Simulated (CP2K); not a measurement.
# CH6FNSn (SMILES N[CH](F)[SnH3]) at GFN1-xTB

What is the vertical electron affinity of CH6FNSn at GFN1-xTB? 

Program for the calculation: CP2K 2026.2.

1 further run of the same task is left out (set aside as unsound or not needed).

## (1) The structure to begin with

The species is CH6FNSn (10 atoms), meant as a singlet with charge 0. As SMILES, `N[CH](F)[SnH3]`. The shape comes from GFN2-xTB, which is rough for such elements, and wasn't checked as a minimum. This is one conformer, not always the lowest.

Bond lengths: N1–C2 1.435 Å, C2–F3 1.367 Å, C2–Sn4 2.227 Å, N1–H5 1.015 Å, N1–H6 1.011 Å, C2–H7 1.101 Å, Sn4–H8 1.674 Å, Sn4–H9 1.670 Å, Sn4–H10 1.659 Å. Some angles: N1–C2–F3 108.4°, N1–C2–Sn4 107.8°, F3–C2–Sn4 110.3°, N1–C2–H7 114.1°, F3–C2–H7 105.2°, Sn4–C2–H7 111.0°, C2–N1–H5 110.1°, C2–N1–H6 109.9°, C2–Sn4–H8 114.4°, C2–Sn4–H9 109.0°.

## (2) Energy and forces at GFN1-xTB

File molecule.inp:

```
&GLOBAL
    PROJECT molecule
    RUN_TYPE ENERGY_FORCE
    PRINT_LEVEL MEDIUM
&END

&FORCE_EVAL
    METHOD QUICKSTEP
    &DFT
        CHARGE 0
        MULTIPLICITY 1
        ! Quickstep
        &QS
            METHOD XTB
            EPS_DEFAULT 1.0E-10
            &XTB
                GFN_TYPE TBLITE
                &TBLITE
                    METHOD GFN1
                &END
                CHECK_ATOMIC_CHARGES F
            &END
        &END
        &POISSON
            PERIODIC NONE
            POISSON_SOLVER ANALYTIC
        &END
        &SCF
            SCF_GUESS ATOMIC
            EPS_SCF 1.0E-07
            MAX_SCF 150
            ADDED_MOS 8
            &DIAGONALIZATION
                ALGORITHM STANDARD
            &END
            &MIXING
                METHOD DIRECT_P_MIXING
                ALPHA 0.4
            &END
            &SMEAR ON
                METHOD FERMI_DIRAC
                ELECTRONIC_TEMPERATURE [K] 300
            &END
        &END
        &PRINT
            &MOMENTS
                PERIODIC F
                REFERENCE COM
                MAX_MOMENT 1
            &END
            &MO ON
                ENERGIES T
                OCCUPATION_NUMBERS T
                NDIGITS 6
                &EACH
                    QS_SCF 0
                &END
                ADD_LAST NUMERIC
            &END
            &HIRSHFELD OFF
            &END
        &END
    &END
    &SUBSYS
        ! vacuum box
        &CELL
            ABC [angstrom] 10.8 12.6 12
            PERIODIC NONE
        &END
        &COORD
            N      0.041880     1.470270    -0.561370
            C     -0.144860     0.070360    -0.815860
            F      0.768640    -0.322340    -1.754100
            Sn     0.192460    -1.020050     1.096960
            H      0.278460     1.952660    -1.422670
            H     -0.810480     1.868790    -0.191230
            H     -1.126020    -0.181390    -1.246520
            H      0.103810    -2.686940     0.969070
            H     -0.972170    -0.555710     2.200790
            H      1.668270    -0.595640     1.724920
        &END
        &TOPOLOGY
            &CENTER_COORDINATES
            &END
        &END
    &END
    ! extra output
    &PRINT
        &FORCES ON
        &END
    &END
&END
```

The run is started by

```bash
OMP_NUM_THREADS=1 cp2k.psmp molecule.inp > molecule.out
```

The program printed (excerpt; [...] marks lines left out):

```text
CP2K| version string:                                       CP2K version 2026.2
[...]
 GLOBAL| Method name                                                        CP2K
[...]
 GLOBAL| Run type                                                   ENERGY_FORCE
[...]
                             - Atoms:                                         10
[...]
                             - Spherical basis functions:                     33
[...]
 Number of electrons:                                                         26
[...]
  *** SCF run converged in    12 steps ***
[...]
  Fermi energy:                                                -0.23432299791535
[...]
 TB_DIPOLE| Moment [Debye]         -1.65127059       0.41458525       1.37847780
 TB_DIPOLE| Derivative [a.u.]       0.00000000       0.00000000       0.00000000
[...]
 ENERGY| Total FORCE_EVAL ( QS ) energy [hartree]            -16.157160106663831
 FORCES| Atomic forces [hartree/bohr]
 FORCES|   Atom     x               y               z               |f|
 FORCES|      1  1.20591694E-03  5.25750049E-03  1.35570673E-03   5.56178818E-03
 FORCES|      2  6.70662399E-04 -1.36829836E-02  4.75628896E-03   1.45015900E-02
 FORCES|      3 -5.40617631E-04  2.35289434E-03  3.37791387E-03   4.15194910E-03
 FORCES|      4 -2.78501800E-03  6.15299598E-03 -1.16972209E-02   1.35070597E-02
 FORCES|      5  3.64732623E-04 -3.42726613E-03 -2.25972290E-04   3.45401889E-03
 FORCES|      6 -1.03223138E-03 -1.49353372E-03  6.23952965E-04   1.91975568E-03
 FORCES|      7 -1.54290832E-04  4.03376801E-03 -1.91277876E-04   4.04124699E-03
 FORCES|      8  6.56298170E-04  1.08741709E-03  6.19031151E-04   1.41294118E-03
 FORCES|      9  4.18030317E-04 -1.45642654E-04  5.94206136E-04   7.40973724E-04
 FORCES|     10  1.19651739E-03 -1.35149793E-04  7.87371242E-04   1.43870525E-03
 FORCES| Sum    -6.50521303E-17  1.42057590E-16 -1.82688066E-16
 FORCES| Total atomic force                                       2.40389409E-16
[...]
```

It took 0.28 s on 1 thread of Arm Neoverse V1, shared host.

## (3) The doublet anion

File calc.inp:

```
&GLOBAL
 PROJECT_NAME calc
 RUN_TYPE ENERGY_FORCE
 PRINT_LEVEL MEDIUM
&END GLOBAL

&FORCE_EVAL
 METHOD Quickstep
 &DFT
  CHARGE -1
  MULTIPLICITY 2
  LSD T
  &QS
   METHOD XTB
   EPS_DEFAULT 1.0E-10
   &XTB
    GFN_TYPE TBLITE
    &TBLITE
     METHOD GFN1
    &END TBLITE
    CHECK_ATOMIC_CHARGES F
   &END XTB
  &END QS
  &POISSON
   PERIODIC NONE
   POISSON_SOLVER ANALYTIC
  &END POISSON
  &SCF
   SCF_GUESS ATOMIC
   EPS_SCF 1.0E-07
   MAX_SCF 150
   ADDED_MOS 4
   &DIAGONALIZATION
    ALGORITHM STANDARD
   &END DIAGONALIZATION
   &MIXING
    METHOD DIRECT_P_MIXING
    ALPHA 0.4
   &END MIXING
   &SMEAR ON
    METHOD FERMI_DIRAC
    ELECTRONIC_TEMPERATURE [K] 300
   &END SMEAR
  &END SCF
  &PRINT
   &MOMENTS
    PERIODIC F
    REFERENCE COM
    MAX_MOMENT 1
   &END MOMENTS
   &MO ON
    ENERGIES T
    OCCUPATION_NUMBERS T
    NDIGITS 6
    &EACH
     QS_SCF 0
    &END EACH
    ADD_LAST NUMERIC
   &END MO
   &HIRSHFELD OFF
   &END HIRSHFELD
  &END PRINT
 &END DFT
 &SUBSYS
  &CELL
   ABC 10.8 12.6 12
   PERIODIC NONE
  &END CELL
  &COORD
   N      0.041880     1.470270    -0.561370
   C     -0.144860     0.070360    -0.815860
   F      0.768640    -0.322340    -1.754100
   Sn     0.192460    -1.020050     1.096960
   H      0.278460     1.952660    -1.422670
   H     -0.810480     1.868790    -0.191230
   H     -1.126020    -0.181390    -1.246520
   H      0.103810    -2.686940     0.969070
   H     -0.972170    -0.555710     2.200790
   H      1.668270    -0.595640     1.724920
  &END COORD
  &TOPOLOGY
   &CENTER_COORDINATES
   &END CENTER_COORDINATES
  &END TOPOLOGY
 &END SUBSYS
 &PRINT
  &FORCES ON
  &END FORCES
 &END PRINT
&END FORCE_EVAL
```

The run is started by

```bash
OMP_NUM_THREADS=1 cp2k.psmp calc.inp > calc.out
```

The program printed (excerpt; [...] marks lines left out):

```text
CP2K| version string:                                       CP2K version 2026.2
[...]
 GLOBAL| Method name                                                        CP2K
[...]
 GLOBAL| Run type                                                   ENERGY_FORCE
[...]
                             - Atoms:                                         10
[...]
                             - Spherical basis functions:                     33
[...]
 Number of electrons:                                                         14
[...]
  *** SCF run converged in    14 steps ***
[...]
  Fermi energy:                                                 0.03254767086222
[...]
 TB_DIPOLE| Moment [Debye]         -0.75220962      -0.12327398       1.73180144
 TB_DIPOLE| Derivative [a.u.]       0.00000000       0.00000000       0.00000000
[...]
 ENERGY| Total FORCE_EVAL ( QS ) energy [hartree]            -16.243485175060595
 FORCES| Atomic forces [hartree/bohr]
 FORCES|   Atom     x               y               z               |f|
 FORCES|      1  9.17597454E-03  2.27738199E-02 -2.05955995E-03   2.46391389E-02
 FORCES|      2 -2.33052752E-02  2.60811739E-02 -5.38821066E-02   6.42389671E-02
 FORCES|      3  1.59414396E-02 -1.80699340E-03 -1.63170062E-02   2.28831688E-02
 FORCES|      4 -9.90710637E-03 -1.16021226E-03 -2.84409011E-02   3.01393713E-02
 FORCES|      5 -1.91354048E-03 -3.05115969E-04 -9.55500725E-04   2.16048942E-03
 FORCES|      6 -3.95717077E-03 -2.96390629E-03  1.89468566E-03   5.29469307E-03
 FORCES|      7 -4.08076390E-03  5.07838310E-03 -5.99727391E-04   6.54234529E-03
 FORCES|      8  5.15281252E-03 -3.46138823E-02  3.24031888E-02   4.76931753E-02
 FORCES|      9 -3.60522428E-03 -6.82286204E-03  3.64314709E-02   3.72397792E-02
 FORCES|     10  1.64988543E-02 -6.26040461E-03  3.15254566E-02   3.61283721E-02
 FORCES| Sum    -2.77555756E-17 -8.15320034E-17  6.24500451E-17
 FORCES| Total atomic force                                       1.06385373E-16
[...]
```

It took 0.3 s on 1 thread of Arm Neoverse V1, shared host.

## (4) Outcome

At GFN1-xTB:

```
                                                  quantity         value
                             singlet CH6FNSn: total energy  -16.15716 Eh
singlet CH6FNSn: dipole moment (from atomic charges alone)        2.19 D
                              singlet CH6FNSn: HOMO energy     -10.78 eV
                              singlet CH6FNSn: LUMO energy      -5.48 eV
                            singlet CH6FNSn: HOMO–LUMO gap       5.30 eV
                 singlet CH6FNSn: largest force on an atom    0.746 eV/Å
                               doublet anion: total energy  -16.24349 Eh
         doublet anion: HOMO energy (highest over α and β)       0.74 eV
          doublet anion: LUMO energy (lowest over α and β)       1.03 eV
                   doublet anion: largest force on an atom    3.303 eV/Å
         vertical electron affinity (to the doublet anion)      2.349 eV
```

In words: The largest force (singlet CH6FNSn) is 0.75 eV/Å: the shape isn't a stationary point for this species at this level. A minimal valence basis can't be trusted even for the sign of an electron affinity. xTB total energies overstate such differences by several eV unless an empirical shift is taken off; none is applied here. The dipole (singlet CH6FNSn) comes from point charges on the atoms alone, without atomic dipoles, so it is partial. The HOMO (doublet anion) lies at positive energy, 0.74 eV: the electron is unbound at this level or held by a compact basis; values depend on the basis.
